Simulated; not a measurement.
# 8 HCl in a periodic box: molecular dynamics, part 3 of 3

Aim: see how the packed molecules move, order and perhaps react. The start is relaxed first. Runs: 300 steps of 0.5 fs under a Langevin thermostat at 1000 K; 400 steps of 0.5 fs under a Langevin thermostat and barostat at 1000 K and 1 GPa. The molecules were packed at random to 1.187 g/cm³.

DFT PBE+D3(BJ), plane waves, PAW, scalar-relativistic, no spin polarisation. Earlier steps stand in the parts before.

## 11. Positions and forces

Positions (Å) and forces (eV/Å):

```xyz
16
Lattice="7.310 0.000 0.000 0.000 7.310 0.000 0.000 0.000 7.310" Properties=species:S:1:pos:R:3:forces:R:3 pbc="T T T" time_fs=33.5 T=1313 dE=0.2085
Cl    6.801    4.978    6.412    0.366   -0.162   -0.232
H     7.580    5.207    5.404    0.009    0.046    0.163
Cl    3.501    3.912    0.612    0.450    0.286    0.693
H     4.339    4.565    1.457   -0.703   -0.513   -0.698
Cl    1.858    0.284    1.961    3.184    1.378   -0.858
H     0.843   -0.279    2.268   -2.919   -1.659    0.929
Cl    1.674    1.257    5.505    0.904   -0.147   -0.444
H     0.538    1.580    5.914   -1.263    0.359    0.368
Cl    4.861    2.693    4.366   -0.376   -0.135   -0.027
H     6.081    2.985    4.628    0.218    0.132    0.083
Cl    5.650    5.814    2.528   -1.122    2.012   -0.605
H     4.979    6.952    2.018    1.215   -2.042    0.803
Cl    6.458    2.009    1.512   -1.136    0.452    0.245
H     7.572    1.776    0.969    1.003   -0.262   -0.387
Cl    4.213   -0.276    6.732    0.145    0.074    0.092
H     4.531    0.884    7.199    0.024    0.182   -0.128
16
Lattice="7.256 0.000 0.000 0.000 7.256 0.000 0.000 0.000 7.256" Properties=species:S:1:pos:R:3:forces:R:3 pbc="T T T" time_fs=66.5 T=1032 dE=0.7414
Cl    6.533    4.824    6.352    1.157   -0.513   -1.454
H     6.854    4.556    5.068   -0.372    0.149    1.450
Cl    3.403    3.974    0.764    0.078    0.244    0.198
H     4.103    5.103    0.855   -0.535   -0.554   -0.315
Cl    1.648    0.270    1.879    1.072   -0.466   -0.058
H     0.931   -0.638    2.419    0.061   -0.556    0.252
Cl    1.543    1.299    5.357   -0.076    0.191    0.060
H     1.578    2.393    6.046   -0.027   -0.053   -0.042
Cl    4.808    3.145    4.310   -0.372   -0.713    0.150
H     4.982    2.409    3.251   -0.016    0.081    0.075
Cl    5.492    5.632    2.717    0.410    0.407    0.123
H     6.182    6.651    3.102   -0.162    0.216    0.076
Cl    6.450    1.929    1.545   -0.528   -0.401   -0.224
H     6.985    0.695    1.562   -0.380    1.230   -0.246
Cl    4.478   -0.346    6.829   -0.368   -0.405   -1.013
H     4.542    0.497    7.749    0.058    1.142    0.967
16
Lattice="7.403 0.000 0.000 0.000 7.403 0.000 0.000 0.000 7.403" Properties=species:S:1:pos:R:3:forces:R:3 pbc="T T T" time_fs=100.0 T=1601 dE=0.6039
Cl    6.795    4.896    6.481    0.928    0.242    1.278
H     6.571    4.614    5.276   -0.112   -0.149   -1.029
Cl    3.446    3.995    0.782    0.593   -0.492    0.542
H     2.537    4.491    0.064   -0.766    0.436   -0.505
Cl    1.837    0.014    1.770    2.029   -1.251   -0.156
H     3.004   -0.744    1.676   -1.823    1.128    0.242
Cl    1.545    1.397    5.393    0.326    0.759    0.042
H     2.205    2.524    5.583   -0.388   -0.760   -0.003
Cl    4.949    3.379    4.510   -0.704   -1.021    0.265
H     3.808    3.429    3.906    0.084    0.030   -0.192
Cl    5.539    5.853    2.873    0.206    0.544   -0.303
H     5.843    6.684    3.811   -0.077    0.034    0.018
Cl    6.425    1.751    1.634   -0.218    1.153   -0.143
H     6.878    0.601    1.885    0.226   -0.923    0.148
Cl    4.614   -0.184    6.976   -3.275   -0.640    0.976
H     5.671    0.134    6.502    2.971    0.911   -1.180
16
Lattice="7.624 0.000 0.000 0.000 7.624 0.000 0.000 0.000 7.624" Properties=species:S:1:pos:R:3:forces:R:3 pbc="T T T" time_fs=133.5 T=1425 dE=0.4455
Cl    7.362    5.146    6.852    0.583   -0.144   -0.719
H     7.813    5.116    5.609   -0.364   -0.028    0.762
Cl    3.491    4.176    0.860   -0.055   -0.384   -0.069
H     2.220    4.248    0.616    0.067    0.173    0.036
Cl    2.376   -0.371    1.643   -0.122    1.795   -0.412
H     2.588    0.832    1.037   -0.383   -1.690    0.769
Cl    1.527    1.431    5.731    0.098    0.502    0.234
H     1.887    2.614    6.157   -0.093   -0.491   -0.242
Cl    4.766    3.211    4.756   -0.247    0.858   -1.396
H     4.618    3.942    3.613    0.228   -0.885    1.509
Cl    5.664    6.342    3.095   -0.313   -0.649   -0.390
H     6.205    6.820    4.138    0.247    0.299    0.599
Cl    6.354    1.556    1.826    3.429    1.847   -0.518
H     5.251    1.123    2.012   -3.116   -1.250    0.531
Cl    4.769   -0.137    7.171    0.469   -1.239   -0.409
H     5.120   -1.410    7.415   -0.428    1.286   -0.285
16
Lattice="7.773 0.000 0.000 0.000 7.773 0.000 0.000 0.000 7.773" Properties=species:S:1:pos:R:3:forces:R:3 pbc="T T T" time_fs=166.5 T=1422 dE=0.5544
Cl    7.817    5.493    7.269    0.581    0.438    1.098
H     7.269    4.985    6.268   -0.578   -0.558   -1.063
Cl    3.559    4.179    1.030    0.280   -0.701   -0.723
H     3.393    5.035    1.946   -0.169    0.516    0.618
Cl    2.785   -0.326    1.421   -0.235    0.030    1.794
H     1.841   -0.128    0.606   -0.728    0.112   -0.775
Cl    1.427    1.254    6.179   -0.215   -0.836   -1.238
H     1.558    1.963    7.194    0.146    1.005    1.222
Cl    4.584    3.200    4.885    0.411    0.422   -0.201
H     5.430    4.005    4.279   -0.417   -0.384    0.165
Cl    5.871    6.666    3.246    0.003   -0.982    0.095
H     5.597    6.717    4.492   -0.186    0.076    0.611
Cl    6.286    1.417    1.903   -0.624    0.988   -0.450
H     4.974    1.347    1.715    0.991    0.069    0.124
Cl    4.788   -0.084    7.154    0.539   -1.748   -0.547
H     4.633   -1.337    7.678    0.200    1.553   -0.729
16
Lattice="7.769 0.000 0.000 0.000 7.769 0.000 0.000 0.000 7.769" Properties=species:S:1:pos:R:3:forces:R:3 pbc="T T T" time_fs=200.0 T=1250 dE=0.4839
Cl    7.922    5.625    7.543    0.196    0.944   -0.238
H     7.509    4.440    7.651   -0.278   -0.972    0.190
Cl    3.565    3.941    1.428    0.605    0.273    0.342
H     4.528    4.261    2.279   -0.769   -0.050   -0.691
Cl    2.794   -0.137    1.337    0.418    0.471    1.039
H     1.845   -0.796    0.827   -0.731   -0.650   -0.350
Cl    1.385    1.153    6.252    1.351   -0.904   -3.544
H     0.925    1.478    7.303   -1.504    1.038    3.433
Cl    4.462    3.362    4.772   -0.015   -0.017    0.259
H     5.294    3.315    3.790    0.181   -0.206    0.041
Cl    5.968    6.558    3.522    3.170    0.503   -2.193
H     5.020    6.294    4.190   -3.165   -0.897    2.375
Cl    6.124    1.358    1.749   -0.355    0.659   -1.138
H     5.465    1.481    0.564    0.621   -0.261    1.072
Cl    4.862    0.046    6.732   -0.137   -0.768    0.214
H     4.315   -0.736    7.692    0.412    0.837   -0.811
```

On run 2: Against a set 1000 K the second half averages 1355 K, going from 1601 to 1250 K over that half. The conserved energy strays from its start by at most 0.58 meV/atom, 0.4 % of the mean kinetic energy, which is good for a step of 0.5 fs. Over the second half H atoms stand 2.2 Å (root mean square) from where they began, and the farthest move is 3.3 Å. The volume changes by +14.9 % from first to last step.

## 12. Results

The summary covers parts 1 to 3. Changes of volume or cell count from the first structure of part 1.

| quantity | value |
| --- | --- |
| relaxation of the start | 12 moves, 1.799 eV lower |
| run 1: length | 300 steps of 0.5 fs |
| run 1: temperature, first and last step | 938 and 832 K |
| run 1: temperature, second half | mean 940 K, from 678 to 1339 K |
| run 1: potential energy, second half | +80 meV/atom from this run's first step |
| run 1: mean square displacement, second half | H 2.3, Cl 0.192 Å² |
| run 2: length | 400 steps of 0.5 fs |
| run 2: temperature, first and last step | 938 and 1250 K |
| run 2: temperature, second half | mean 1355 K, from 943 to 1769 K |
| run 2: potential energy, second half | +35 meV/atom from this run's first step |
| run 2: largest change of the conserved energy | 0.58 meV/atom |
| run 2: volume, first and last step | 25.50 and 29.31 Å³/atom |
| run 2: mean square displacement, second half | H 4.7, Cl 0.521 Å² |

**Reading.** Mean temperatures of the second halves: 940 K, 1355 K. In the last run: the volume changes by +14.9 % from first to last step. A run of 200 fs with 16 atoms shows the motion but fixes no equilibrium value. The nuclei move classically, without zero-point motion, which matters most for hydrogen.

Wall time of the runs with 16 atoms in the input: PBE-D3(BJ) relaxation, 20 s; PBE-D3(BJ) dynamics run (2 runs), 5.9 to 9.7 min each. They ran on one thread of Arm Neoverse V2. Launch command: `dft run input.yaml --threads 1 --pin off --max-ram 3072MiB --backend cpu --events-out ev --progress --plain --runs-dir out`. The times give a sense of scale, and aren't a controlled comparison. The hosts were shared with other jobs. The program was a development build.
